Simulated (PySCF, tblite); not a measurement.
# C₄H₁₁B₂FO: geometry, infrared bands and NMR shifts

Aim: predict the infrared bands and NMR shifts of C₄H₁₁B₂FO (`CCB(CBF)OC`).

Computed with tblite 0.8.0 and PySCF 2.14.0, with density-fitted response routines of our own, on a single molecule in the gas phase. Atoms are numbered from 0 throughout.

### 1 Starting geometry

19 atoms, charge 0, multiplicity 1; geometry from: force field or distance geometry start.

Bonds of the start (Å): C0–C1 1.53, C1–B2 1.58, B2–C3 1.61, C3–B4 1.60, B4–F5 1.44, B2–O6 1.47, O6–C7 1.41, C0–H8 1.11, C0–H9 1.11, C0–H10 1.10, C1–H11 1.12, C1–H12 1.11, C3–H13 1.10, C3–H14 1.10, B4–H15 1.18, C7–H16 1.11, C7–H17 1.12, C7–H18 1.11.

### 2 Relaxing the molecule with GFN2-xTB

The job: settings as JSON, then the geometry in Å.

```
{"job": {"kind": "relax", "xc": "GFN2-xTB", "basis": "xTB"}, "charge": 0, "multiplicity": 1}
C      2.531700     0.046000     0.119400
C      1.133000     0.335800     0.681100
B      0.001400    -0.042100    -0.360300
C     -0.977400     1.098800    -0.943300
B     -1.941100     1.623700     0.218300
F     -1.901900     3.013900     0.602400
O     -0.108800    -1.412500    -0.884400
C     -0.999900    -2.133300    -0.066200
H      2.639300    -1.034000    -0.117400
H      2.691000     0.648900    -0.794200
H      3.291300     0.321900     0.868700
H      0.983600    -0.272800     1.613900
H      1.061200     1.408300     0.968200
H     -0.365000     1.927000    -1.341100
H     -1.599200     0.677800    -1.751000
H     -2.696000     0.888700     0.756800
H     -0.643000    -2.207300     0.984400
H     -2.033400    -1.709600    -0.105200
H     -1.076600    -3.169900    -0.457600
```

On the command line:

```
$ OMP_NUM_THREADS=1 python probes_run.py task.json out
```

One launch serves the whole session: the jobs run in the order shown.

Log:

```text
step      E/eV     max force
  0    -693.10132    3.225
  1    -693.40850    1.810
  2    -693.50945    2.046
  3    -693.55341    0.587
  4    -693.57629    0.289
  5    -693.58661    0.238
  6    -693.59754    0.229
  7    -693.60953    0.201
  8    -693.62014    0.245
  9    -693.62924    0.231
 10    -693.63778    0.197
 11    -693.64803    0.244
 12    -693.66085    0.333
 13    -693.67439    0.319
 14    -693.68550    0.267
 15    -693.69528    0.268
 16    -693.70560    0.253
 17    -693.71498    0.245
 18    -693.72279    0.226
 19    -693.73110    0.245
 20    -693.74373    0.328
 21    -693.76517    0.481
 22    -693.79299    0.701
 23    -693.82590    0.728
 24    -693.85875    0.721
 25    -693.82908    1.114
 26    -693.92408    0.398
 27    -693.95115    0.402
 28    -694.01126    0.430
 29    -694.05095    0.452
 30    -694.08960    0.534
 31    -694.11401    0.476
 32    -694.13746    0.436
 33    -694.16374    0.433
 34    -694.18721    0.372
 35    -694.20473    0.345
 36    -694.22087    0.379
 37    -694.24389    0.337
 38    -694.25844    0.304
 39    -694.27259    0.275
 40    -694.28299    0.211
 41    -694.29317    0.256
 42    -694.30144    0.282
 43    -694.30780    0.234
 44    -694.31273    0.167
 45    -694.31734    0.178
 46    -694.32226    0.196
 47    -694.32741    0.200
 48    -694.33177    0.144
 49    -694.33519    0.149
 50    -694.33781    0.131
 51    -694.33992    0.106
 52    -694.34190    0.097
 53    -694.34391    0.107
 54    -694.34573    0.120
 55    -694.34724    0.091
 56    -694.34859    0.103
 57    -694.34994    0.095
 58    -694.35113    0.078
 59    -694.35202    0.064
 60    -694.35277    0.063
 61    -694.35370    0.083
 62    -694.35493    0.084
 63    -694.35622    0.072
 64    -694.35724    0.061
 65    -694.35804    0.064
 66    -694.35896    0.094
 67    -694.36044    0.119
 68    -694.36239    0.108
 69    -694.36402    0.093
 70    -694.36507    0.080
 71    -694.36628    0.094
 72    -694.36728    0.090
 73    -694.36813    0.076
 74    -694.36885    0.086
 75    -694.36956    0.061
 76    -694.37003    0.046
 77    -694.37029    0.026
 78    -694.37040    0.026
 79    -694.37051    0.023
 80    -694.37059    0.019
 81    -694.37064    0.018
 82    -694.37069    0.017
 83    -694.37075    0.022
 84    -694.37085    0.029
 85    -694.37096    0.028
 86    -694.37105    0.024
 87    -694.37114    0.025
 88    -694.37129    0.033
 89    -694.37156    0.057
 90    -694.37198    0.071
 91    -694.37244    0.055
 92    -694.37286    0.049
 93    -694.37326    0.049
 94    -694.37385    0.076
 95    -694.37484    0.116
 96    -694.37594    0.115
 97    -694.37669    0.076
 98    -694.37715    0.064
 99    -694.37741    0.047
100    -694.37765    0.040
101    -694.37794    0.031
102    -694.37812    0.034
103    -694.37836    0.029
104    -694.37857    0.026
105    -694.37874    0.026
106    -694.37883    0.028
107    -694.37892    0.029
108    -694.37900    0.018
109    -694.37907    0.019
110    -694.37915    0.025
111    -694.37929    0.033
112    -694.37949    0.034
113    -694.37970    0.038
114    -694.37989    0.031
115    -694.38009    0.034
116    -694.38035    0.043
117    -694.38068    0.039
118    -694.38105    0.042
119    -694.38138    0.037
120    -694.38170    0.041
121    -694.38198    0.041
122    -694.38219    0.032
123    -694.38229    0.027
124    -694.38237    0.019
125    -694.38242    0.014
126    -694.38247    0.011
127    -694.38251    0.015
128    -694.38254    0.020
129    -694.38259    0.025
130    -694.38267    0.027
131    -694.38278    0.031
132    -694.38296    0.037
133    -694.38318    0.042
134    -694.38341    0.041
135    -694.38366    0.031
136    -694.38386    0.029
137    -694.38405    0.038
138    -694.38420    0.029
139    -694.38438    0.026
140    -694.38450    0.021
141    -694.38460    0.027
142    -694.38474    0.029
143    -694.38492    0.030
144    -694.38513    0.027
145    -694.38532    0.024
146    -694.38546    0.025
147    -694.38558    0.025
148    -694.38570    0.022
149    -694.38584    0.025
150    -694.38599    0.029
151    -694.38618    0.037
152    -694.38644    0.034
153    -694.38682    0.036
154    -694.38725    0.040
155    -694.38767    0.047
156    -694.38803    0.048
157    -694.38840    0.038
158    -694.38881    0.039
159    -694.38906    0.033
160    -694.38925    0.042
161    -694.38943    0.029
162    -694.38974    0.023
163    -694.38989    0.020
164    -694.39001    0.019
165    -694.39005    0.014
166    -694.39009    0.013
167    -694.39013    0.013
168    -694.39017    0.014
169    -694.39020    0.015
170    -694.39024    0.015
171    -694.39031    0.014
172    -694.39042    0.021
173    -694.39056    0.023
174    -694.39069    0.022
175    -694.39084    0.024
176    -694.39101    0.029
177    -694.39124    0.030
178    -694.39149    0.034
179    -694.39140    0.121
180    -694.39185    0.032
181    -694.39199    0.021
182    -694.39209    0.016
183    -694.39220    0.015
184    -694.39225    0.017
185    -694.39229    0.016
186    -694.39232    0.011
187    -694.39234    0.010
188    -694.39236    0.007
```

Step by step: (not every step is listed)

```tsv
step	energy from step 0 (eV)	largest force (eV/Å)
0	0.0000	3.2251
1	-0.3072	1.8100
2	-0.4081	2.0459
3	-0.4521	0.5868
4	-0.4750	0.2891
5	-0.4853	0.2381
6	-0.4962	0.2289
7	-0.5082	0.2007
8	-0.5188	0.2452
25	-0.7278	1.1139
42	-1.2001	0.2824
59	-1.2507	0.0639
76	-1.2687	0.0464
93	-1.2719	0.0495
110	-1.2778	0.0255
127	-1.2812	0.0150
144	-1.2838	0.0266
161	-1.2881	0.0286
178	-1.2902	0.0340
183	-1.2909	0.0153
184	-1.2909	0.0175
185	-1.2910	0.0158
186	-1.2910	0.0114
187	-1.2910	0.0099
188	-1.2910	0.0073
```

Distances of close pairs at the start and the end, largest changes first:

```tsv
bond	before (Å)	after (Å)	change (Å)
B2–O6	1.471	1.331	-0.140
B4–F5	1.443	1.323	-0.120
C3–B4	1.598	1.562	-0.036
C1–H11	1.124	1.091	-0.033
C7–H17	1.118	1.092	-0.026
C0–H8	1.111	1.088	-0.023
C7–H16	1.112	1.091	-0.021
C1–H12	1.113	1.092	-0.021
```

The next job starts from the end point, and lists it.

### 3 Harmonic vibrations with GFN2-xTB

The job: settings as JSON, then the geometry in Å.

```
{"job": {"kind": "ir", "xc": "GFN2-xTB", "basis": "xTB"}, "charge": 0, "multiplicity": 1}
C      2.580058     0.435958    -0.098030
C      1.393403     0.361659     0.871532
B      0.060765    -0.195212     0.189614
C     -0.750893     0.712615    -0.870442
B     -1.905383     1.452533    -0.122469
F     -1.632837     2.562864     0.543211
O     -0.325114    -1.417067     0.550403
C     -1.465167    -2.099858     0.085584
H      2.815322    -0.552289    -0.486365
H      2.351758     1.086920    -0.938724
H      3.462753     0.825244     0.405189
H      1.679597    -0.269132     1.714446
H      1.214459     1.364196     1.265521
H     -0.056215     1.434657    -1.295447
H     -1.131637     0.080107    -1.670818
H     -3.024752     1.091137    -0.057262
H     -1.608077    -2.974960     0.720774
H     -2.351068    -1.463286     0.132923
H     -1.316775    -2.426834    -0.947102
```

Log:

```text
mode    cm-1     km/mol
  1      31.1      0.40
  2      47.0      0.93
  3      62.4      0.20
  4      73.9      1.09
  5     141.6      1.53
  6     172.6      0.51
  7     190.7      0.33
  8     225.0      3.89
  9     251.0      1.22
 10     304.9      1.68
 11     384.3      7.75
 12     439.7      8.93
 13     556.5      8.92
 14     648.3     10.94
 15     737.1     49.93
 16     784.5     26.67
 17     829.8     11.19
 18     913.8     11.15
 19     963.7     89.93
 20     996.3     65.35
 21    1026.6      5.52
 22    1056.6     50.03
 23    1060.2     32.81
 24    1071.5     39.53
 25    1101.8    338.68
 26    1114.4     44.07
 27    1124.3     13.61
 28    1154.2     23.99
 29    1238.9     28.26
 30    1267.6    474.38
 31    1295.4     12.61
 32    1330.3    242.36
 33    1408.6      2.32
 34    1410.3     33.11
 35    1463.8      4.30
 36    1472.5      6.22
 37    1477.9      3.92
 38    1489.1      0.53
 39    1507.8      2.46
 40    1510.6      2.30
 41    2571.2    168.93
 42    2953.0     28.77
 43    2973.5     24.12
 44    2978.1     31.67
 45    2994.3     29.42
 46    2995.6     18.55
 47    3004.0     30.55
 48    3013.1     24.19
 49    3022.1     58.16
 50    3031.0     62.74
 51    3036.5     33.83
```

The strongest bands and the atoms that carry them (share of the mass-weighted mode):

```tsv
cm⁻¹	km/mol	atoms
964	89.9	H11 16 %, H12 14 %, H9 12 %, C7 11 %
996	65.3	H10 25 %, C0 13 %, B2 13 %
1102	338.7	H13 23 %, B2 18 %, C3 17 %
1268	474.4	B4 60 %, F5 16 %
1330	242.4	B2 42 %, O6 22 %
2571	168.9	H15 92 %
3022	58.2	H10 83 %
3031	62.7	H9 54 %, H8 34 %
```

### 4 Nuclear shieldings: PBE0/pcSseg-1

Same as in step 3 but for these lines:

```diff
@@ -1,2 +1,2 @@
-{"job": {"kind": "ir", "xc": "GFN2-xTB", "basis": "xTB"}, "charge": 0, "multiplicity": 1}
+{"job": {"kind": "nmr", "xc": "PBE0", "basis": "pcSseg-1"}, "charge": 0, "multiplicity": 1}
 C      2.580058     0.435958    -0.098030
```

With the program's defaults for keys left out, this is: GIAO PBE0/pcSseg-1 NMR shielding, non-relativistic, gas phase.

Log:

```text
coarse grid: 15512 points
cycle   1  E = -383.2638942198  dE =  7.106e-01  |g| = 7.690e-01  |ddm| = 3.614e+00
cycle   2  E = -383.1643324557  dE =  9.956e-02  |g| = 1.095e+00  |ddm| = 1.441e+00
cycle   3  E = -383.3776000626  dE = -2.133e-01  |g| = 1.285e-01  |ddm| = 9.024e-01
cycle   4  E = -383.3807340249  dE = -3.134e-03  |g| = 3.923e-02  |ddm| = 1.124e-01
cycle   5  E = -383.3810669548  dE = -3.329e-04  |g| = 8.424e-03  |ddm| = 3.336e-02
cycle   6  E = -383.3810782867  dE = -1.133e-05  |g| = 3.960e-03  |ddm| = 8.321e-03
cycle   7  E = -383.3810808937  dE = -2.607e-06  |g| = 5.327e-04  |ddm| = 2.617e-03
final grid: 149152 points
cycle   8  E = -383.4401274606  dE = -6.047e-05  |g| = 1.193e-02  |ddm| = 2.827e-02
cycle   9  E = -383.4401018596  dE =  2.560e-05  |g| = 1.682e-02  |ddm| = 1.882e-02
cycle  10  E = -383.4401573524  dE = -5.549e-05  |g| = 1.989e-03  |ddm| = 1.117e-02
cycle  11  E = -383.4401581521  dE = -7.996e-07  |g| = 1.914e-04  |ddm| = 1.685e-03
cycle  12  E = -383.4401581590  dE = -6.977e-09  |g| = 6.617e-05  |ddm| = 2.053e-04
cycle  13  E = -383.4401581601  dE = -1.073e-09  |g| = 1.862e-05  |ddm| = 7.510e-05
cycle  14  E = -383.4401581602  dE = -7.253e-11  |g| = 4.979e-06  |ddm| = 1.638e-05
converged SCF energy = -383.4401581602

GIAO shielding tensors (ppm)
atom      isotropic    diamagn.    paramagn.     s11        s22        s33       span
  0 C      175.924     247.642     -71.718    168.907    172.389    186.475     17.567
  1 C      166.912     253.611     -86.699    155.428    164.335    180.973     25.545
  2 B       50.513     194.617    -144.104     13.994     47.770     89.775     75.781
  3 C      159.627     263.110    -103.482    110.035    175.047    193.800     83.765
  4 B       46.479     189.708    -143.229    -18.086     68.444     89.079    107.165
  5 F      174.103     467.677    -293.574    -14.606     52.696    484.219    498.825
  6 O      164.347     394.953    -230.606    -24.828    174.035    343.833    368.661
  7 C      130.034     245.100    -115.066    102.083    106.156    181.862     79.779
  8 H       30.986      30.682       0.304     26.341     29.455     37.162     10.822
  9 H       30.768      31.368      -0.601     26.318     30.225     35.760      9.442
 10 H       30.414      28.421       1.994     25.915     27.591     37.738     11.823
 11 H       30.932      33.161      -2.229     26.866     29.812     36.119      9.253
 12 H       30.767      33.424      -2.657     27.560     29.094     35.648      8.088
 13 H       30.077      34.874      -4.798     26.940     29.659     33.632      6.692
 14 H       30.289      34.304      -4.015     27.087     29.592     34.189      7.102
 15 H       26.072      29.229      -3.157     23.967     24.769     29.480      5.513
 16 H       27.476      28.023      -0.547     23.496     25.905     33.026      9.530
 17 H       27.663      30.240      -2.577     24.002     26.558     32.429      8.426
 18 H       27.639      29.667      -2.028     24.275     25.582     33.060      8.785
```

Run time: 35 s. Hardware: 1 thread of Intel Xeon, shared host; peak memory 0.85 GiB.

The references, computed at this level on geometries of the same kind, shield at (ppm): ¹H TMS 31.72, ¹³C TMS 186.9, ¹⁹F CFCl3 170.9, ¹⁷O H2O 336.1, ¹¹B BF3·OEt2 100.1. Their shielding less the atom's gives the shift. The references are single molecules in the gas phase, so shifts against H2O, NH3, PH3, H3PO4 or CFCl3 are not on the usual liquid scales and can be off by tens of ppm. Atoms listed in one row are averaged.

```tsv
atoms	environment	σ (ppm)	δ (ppm)	δ scaled to CDCl3
C7	methyl carbon bonded to O	130.0	56.9	53.6
C3	sp3 CH2 bonded to 2 B	159.6	27.3	24.7
C1	sp3 CH2 bonded to B	166.9	20.0	17.6
C0	methyl carbon	175.9	11.0	8.8
H15	hydrogen on a boron bonded to C, F	26.07	5.64	–
H16, H17, H18	hydrogen on a methyl carbon bonded to O	27.59	4.12	3.99
H13, H14	hydrogen on an sp3 CH2 bonded to 2 B	30.18	1.53	1.55
H8, H9, H10	hydrogen on a methyl carbon	30.72	0.99	1.04
H11, H12	hydrogen on an sp3 CH2 bonded to B	30.85	0.87	0.92
B4	boron bonded to C, F, H	46.5	53.6	–
B2	boron bonded to 2 C, O	50.5	49.6	–
F5	fluorine bonded to B	174.1	-3.2	–
O6	oxygen bonded to C, B	164.3	171.7	–
```

The scaled column applies a straight-line fit of computed shieldings to shifts measured in CDCl3, and one for carbons that bear F (root-mean-square error 0.16 ppm for H, 1.9 ppm for C).

The run also stored atomic charges by several schemes (e):

```tsv
atoms	Mulliken	IAO	Hirshfeld	ESP fit
C0	-0.31	-0.40	-0.11	-0.09
C1	-0.46	-0.41	-0.15	-0.14
B2	0.56	0.41	0.22	0.60
C3	-0.68	-0.60	-0.23	-0.65
B4	0.50	0.42	0.23	0.54
F5	-0.29	-0.31	-0.13	-0.28
O6	-0.47	-0.35	-0.16	-0.42
C7	-0.03	-0.20	-0.02	-0.07
```

Mayer bond orders: C0–C1 1.06, C1–B2 0.97, B2–C3 0.93, C3–B4 1.00, B4–F5 1.13, B2–O6 1.27, O6–C7 0.89.

### 5 Outcome

```
                                                              quantity                             value
                             strongest single infrared mode (GFN2-xTB)             1268 cm⁻¹, 474 km/mol
                                          zero-point energy (GFN2-xTB)                     95.7 kcal/mol
                                ¹³C shifts against TMS (PBE0/pcSseg-1)        56.9, 27.3, 20.0, 11.0 ppm
¹H shifts against TMS (PBE0/pcSseg-1, means over atoms taken as alike)  5.64, 4.12, 1.53, 0.99, 0.87 ppm
                           ¹¹B shifts against BF3·OEt2 (PBE0/pcSseg-1)                    53.6, 49.6 ppm
                              ¹⁹F shifts against CFCl3 (PBE0/pcSseg-1)                          -3.2 ppm
                                ¹⁷O shifts against H2O (PBE0/pcSseg-1)                         171.7 ppm
```

The optimisation took 188 steps and gained 1.291 eV; among the close pairs (by a distance rule), B2–O6 changed most, from 1.471 to 1.331 Å. No mode is imaginary among the 51: a minimum at this level. The strongest single mode, at 1268 cm⁻¹, moves mainly B4. Unscaled tight-binding wavenumbers are off by several per cent, some by more. Its intensities can rank the bands wrongly. At PBE0/pcSseg-1: Shielding is most anisotropic at F5 (span 499 ppm, paramagnetic term -294 ppm).
